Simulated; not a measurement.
# ZnCdS2: the cost of one run

Method: DFT PBE, scalar-relativistic, plane waves, PAW.

### 1 The structure to begin with

The structure is monoclinic, space group Cc (No. 9). The conventional cell has a = 6.428 Å, b = 6.378 Å, c = 8.894 Å, α = 90.00°, β = 90.19°, γ = 90.00°. Around Zn (site symmetry 1) lie 4 S at 2.35 to 2.54 Å. Cd (site symmetry 1) has 4 S at 2.49 to 2.69 Å as nearest neighbours. Around S (site symmetry 1) lie 2 Zn at 2.39 to 2.54 Å and 2 Cd at 2.49 to 2.55 Å. S (site symmetry 1) has 2 Zn at 2.35 to 2.42 Å and 2 Cd at 2.54 to 2.69 Å as nearest neighbours.

As a file:

```
Zn Cd S
1.0
     3.21418   -3.18918   -0.00060
     3.21418    3.18918   -0.00060
    -0.02855    0.00000    8.89418
Zn Cd S
2 2 4
Direct
  0.50244 0.36785 0.99326
  0.36785 0.50244 0.49326
  0.99740 0.86224 0.75889
  0.86224 0.99740 0.25889
  0.15366 0.02283 0.49660
  0.02283 0.15366 0.99660
  0.51892 0.57511 0.75124
  0.57511 0.51892 0.25124
```

The cell was relaxed beforehand at this level, from a database cell with other species swapped in; it needn't be the stable form of this composition. At a tolerance of 0.02 Å it has space group Cc (No. 9); it has 22.79 Å³/atom, an uncorrected energy of -0.54 eV/atom over the elements.

### 2 Electronic structure at the relaxed geometry

Input file input.yaml:

```yaml
crystal:
  lattice:
    - [3.2141771496, -3.1891809601, -0.0005964384]
    - [3.2141771496, 3.1891809601, -0.0005964384]
    - [-0.0285504839, 0.0, 8.8941799453]
  atoms:
    - { symbol: Zn, position: [0.5024402416, 0.3678459796, 0.9932588046] }
    - { symbol: Zn, position: [0.3678459796, 0.5024402416, 0.4932588046] }
    - { symbol: Cd, position: [0.9974007845, 0.8622421296, 0.7588926684] }
    - { symbol: Cd, position: [0.8622421296, 0.9974007845, 0.2588926684] }
    - { symbol: S, position: [0.1536588891, 0.0228335283, 0.4965962388] }
    - { symbol: S, position: [0.0228335283, 0.1536588891, 0.9965962388] }
    - { symbol: S, position: [0.5189184252, 0.5751126615, 0.7512406344] }
    - { symbol: S, position: [0.5751126615, 0.5189184252, 0.2512406344] }
basis:
  ecutwfc: 420
kpoints:
  mp_grid: { grid: [6, 6, 4] }
  band_path:
    path:
      - [[0.0, 0.0, 0.0], [-0.49612952, 0.49612952, 0.0]]
      - [[-0.50387048, -0.49612952, 0.0], [-0.5, -0.5, 0.0], [0.0, 0.0, 0.0], [-0.5, -0.5, 0.5], [-0.50447452, -0.49552548, 0.5]]
      - [[-0.49552548, 0.49552548, 0.5], [0.0, 0.0, 0.5], [0.0, 0.0, 0.0]]
      - [[-0.5, 0.0, 0.5], [0.0, 0.0, 0.0], [-0.5, 0.0, 0.0]]
    npoints: 14
hamiltonian:
  xc: pbe
scf:
  occupations: { method: gaussian, width: 0.02 }
  n_extra_bands: 20
output:
  forces: true
  stress: true
  eigenvalues: true
  populations: true
  dos: { projected: true, de: 0.02, nscf_kmesh: { grid: [9, 9, 6] } }
  bader: true
  write_density: true
  write_potential: true
  elf: true
  volumetric_format: npy
```

Command:

```console
$ dft run input.yaml --threads 1 --pin off --max-ram 2560MiB --backend cpu --events-out ev --progress --plain --runs-dir out
```

**Question.** How long does this run take on 1 thread of Intel Xeon Platinum 8488C (Sapphire Rapids), shared host, and how much memory does it need?

About 4.1 min, with a peak of 1.2 GiB.
